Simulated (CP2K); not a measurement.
**GFN1-xTB run of BBrCl2 (bromodichloroborane)**

Aim: the energy change on altering one bond length of BBrCl2 (bromodichloroborane) at GFN1-xTB, from 2 runs. 

The calculation is run with CP2K 2026.2.

3 further runs of the same task are left out: 1 that didn't finish, 2 set aside as unsound or not needed.

### Step 1. Starting point

BBrCl2 has 4 atoms, charge 0, and is taken as a singlet. As SMILES, `ClB(Cl)Br`. The coordinates come from a PBE0-D4/def2-TZVP relaxation.

Bond lengths: Cl1–B2 1.735 Å, B2–Cl3 1.735 Å, B2–Br4 1.901 Å. Angles: Cl1–B2–Cl3 120.1°, Cl1–B2–Br4 119.9°, Cl3–B2–Br4 119.9°.

### Step 2. Energy and gradient at GFN1-xTB

mol.inp

```
&global
 project mol
 run_type ENERGY_FORCE
 print_level MEDIUM
&end global

&force_eval
 method QUICKSTEP
 &dft
  charge 0
  multiplicity 1
  &qs
   method XTB
   eps_default 1.0E-10
   &xtb
    gfn_type 1
    check_atomic_charges F
   &end xtb
  &end qs
  ! cluster boundary conditions
  &poisson
   periodic NONE
   poisson_solver ANALYTIC
  &end poisson
  &scf
   scf_guess ATOMIC
   eps_scf 1.0E-07
   max_scf 30
   &ot ON
    minimizer DIIS
    preconditioner FULL_SINGLE_INVERSE
   &end ot
   &outer_scf
    eps_scf 1.0E-07
    max_scf 5
   &end outer_scf
  &end scf
  ! extra output
  &print
   &moments
    periodic F
    reference COM
    max_moment 1
   &end moments
   &mo_cubes
    nlumo 1
    nhomo -1
    write_cube F
   &end mo_cubes
   &hirshfeld OFF
   &end hirshfeld
  &end print
 &end dft
 &subsys
  &cell
   abc [angstrom] 9.6 10.7 10.7
   periodic NONE
  &end cell
  &coord
   UNIT bohr
   Cl     1.1000096     1.2585576     2.8549982
   B      0.0702978    -0.0719986     0.0417629
   Cl     0.8396053    -3.1732281    -0.6908839
   Br    -1.9050329     1.8729076    -2.2442387
  &end coord
  &topology
   &center_coordinates
   &end center_coordinates
  &end topology
 &end subsys
 &print
  &forces ON
  &end forces
 &end print
&end force_eval
```

Launch:

```
$ OMP_NUM_THREADS=1 cp2k.psmp -i mol.inp > mol.out 2>&1
```

The program printed (excerpt; [...] marks lines left out):

```text
CP2K| version string:                                       CP2K version 2026.2
[...]
 GLOBAL| Method name                                                        CP2K
[...]
 GLOBAL| Run type                                                   ENERGY_FORCE
[...]
                             - Atoms:                                          4
[...]
                             - Spherical basis functions:                     31
[...]
 Number of electrons:                                                         24
[...]
     1 OT DIIS     0.80E-01    0.0     0.10557800       -13.8215916589 -1.38E+01
[...]
    18 OT DIIS     0.80E-01    0.0     0.00000006       -13.8895067184 -1.23E-13
  *** SCF run converged in    18 steps ***
[...]
 TB_DIPOLE| Moment [Debye]         -0.23878475       0.23532308      -0.27548190
 TB_DIPOLE| Derivative [a.u.]       0.00000000       0.00000000       0.00000000
[...]
 ENERGY| Total FORCE_EVAL ( QS ) energy [hartree]            -13.889506718413109
 FORCES| Atomic forces [hartree/bohr]
 FORCES|   Atom     x               y               z               |f|
 FORCES|      1  1.71560142E-03  1.16335013E-03  3.96968437E-03   4.47828826E-03
 FORCES|      2  9.52478365E-03 -9.38951283E-03  1.09839704E-02   1.73069945E-02
 FORCES|      3  1.39108684E-03 -4.20708200E-03 -3.43676288E-04   4.44440940E-03
 FORCES|      4 -1.26314719E-02  1.24332447E-02 -1.46099785E-02   2.29693519E-02
 FORCES| Sum    -7.80625564E-17  6.93889390E-18 -1.04083409E-17
 FORCES| Total atomic force                                       7.90584880E-17
[...]
```

It took 0.38 s on 1 thread of Arm Neoverse V2, shared host.

### Step 3. The distorted shape

mol.inp

```
&FORCE_EVAL
    METHOD QUICKSTEP
    &DFT
        CHARGE 0
        MULTIPLICITY 1
        ! Quickstep
        &QS
            METHOD XTB
            EPS_DEFAULT 1.0E-10
            &XTB
                GFN_TYPE 1
                CHECK_ATOMIC_CHARGES F
            &END XTB
        &END QS
        ! cluster boundary conditions
        &POISSON
            PERIODIC NONE
            POISSON_SOLVER ANALYTIC
        &END POISSON
        ! self-consistent field
        &SCF
            SCF_GUESS ATOMIC
            EPS_SCF 1.0E-07
            MAX_SCF 30
            &OT ON
                MINIMIZER DIIS
                PRECONDITIONER FULL_SINGLE_INVERSE
            &END OT
            &OUTER_SCF
                EPS_SCF 1.0E-07
                MAX_SCF 5
            &END OUTER_SCF
        &END SCF
        &PRINT
            &MOMENTS
                PERIODIC F
                REFERENCE COM
                MAX_MOMENT 1
            &END MOMENTS
            &MO_CUBES
                NLUMO 1
                NHOMO -1
                WRITE_CUBE F
            &END MO_CUBES
            &HIRSHFELD OFF
            &END HIRSHFELD
        &END PRINT
    &END DFT
    &SUBSYS
        ! vacuum box
        &CELL
            ABC [angstrom] 9.6 11 10.7
            PERIODIC NONE
        &END CELL
        &COORD
            UNIT bohr
            Cl     0.9461311     1.8788696     3.0015427
            B     -0.0835807     0.5483135     0.1883074
            Cl     0.8396053    -3.1732281    -0.6908839
            Br    -2.0589114     2.4932196    -2.0976943
        &END COORD
        &TOPOLOGY
            &CENTER_COORDINATES
            &END CENTER_COORDINATES
        &END TOPOLOGY
    &END SUBSYS
    &PRINT
        &FORCES ON
        &END FORCES
    &END PRINT
&END FORCE_EVAL

&GLOBAL
    PROJECT mol
    RUN_TYPE ENERGY_FORCE
    PRINT_LEVEL MEDIUM
&END GLOBAL
```

Launch:

```
$ OMP_NUM_THREADS=1 cp2k.psmp -i mol.inp > mol.out 2>&1
```

The program printed (excerpt; [...] marks lines left out):

```text
CP2K| version string:                                       CP2K version 2026.2
[...]
 GLOBAL| Method name                                                        CP2K
[...]
 GLOBAL| Run type                                                   ENERGY_FORCE
[...]
                             - Atoms:                                          4
[...]
                             - Spherical basis functions:                     31
[...]
 Number of electrons:                                                         24
[...]
     1 OT DIIS     0.80E-01    0.0     0.11981658       -13.7797651554 -1.38E+01
[...]
    21 OT DIIS     0.80E-01    0.0     0.00000007       -13.8616188358 -2.03E-13
  *** SCF run converged in    21 steps ***
[...]
 TB_DIPOLE| Moment [Debye]         -0.57134267       2.10757105       0.40900819
 TB_DIPOLE| Derivative [a.u.]       0.00000000       0.00000000       0.00000000
[...]
 ENERGY| Total FORCE_EVAL ( QS ) energy [hartree]            -13.861618835841266
 FORCES| Atomic forces [hartree/bohr]
 FORCES|   Atom     x               y               z               |f|
 FORCES|      1 -1.06099615E-03 -1.24633956E-02 -1.05640555E-02   1.63725750E-02
 FORCES|      2  2.27098352E-02 -5.12805921E-02  6.22124074E-03   5.64281807E-02
 FORCES|      3 -1.55268282E-02  6.32097236E-02  1.52207407E-02   6.68447642E-02
 FORCES|      4 -6.12201088E-03  5.34264041E-04 -1.08779259E-02   1.24937475E-02
 FORCES| Sum     2.94902991E-17 -3.25260652E-19 -9.54097912E-17
 FORCES| Total atomic force                                       9.98639664E-17
[...]
```

Wall time 0.38 s (1 thread of Arm Neoverse V2, shared host).

### Step 4. Outcome

Level: GFN1-xTB.

| quantity | value |
| --- | --- |
| first shape: total energy | -13.88951 Eh |
| first shape: dipole moment (from atomic charges alone) | 0.43 D |
| first shape: HOMO energy | -12.38 eV |
| first shape: dispersion energy | -4.67 kJ/mol |
| first shape: largest force on an atom | 1.181 eV/Å |
| distorted shape: total energy | -13.86162 Eh |
| distorted shape: dipole moment (from atomic charges alone) | 2.22 D |
| distorted shape: HOMO energy | -12.61 eV |
| distorted shape: dispersion energy | -4.61 kJ/mol |
| distorted shape: largest force on an atom | 3.437 eV/Å |
| energy change with the B2–Cl3 bond stretched from 1.735 to 2.082 Å | 0.759 eV |

**Reading.** With the B2–Cl3 bond stretched from 1.735 to 2.082 Å the energy rises by 0.76 eV (73.2 kJ/mol). The first shape isn't relaxed at this level, so the change isn't measured from a minimum. The largest force (first shape) is 1.18 eV/Å: the shape isn't a stationary point for this species at this level. The dipole (first shape) comes from point charges on the atoms alone, without atomic dipoles, so it is partial. The dipole (distorted shape) comes from point charges on the atoms alone, without atomic dipoles, so it is partial.
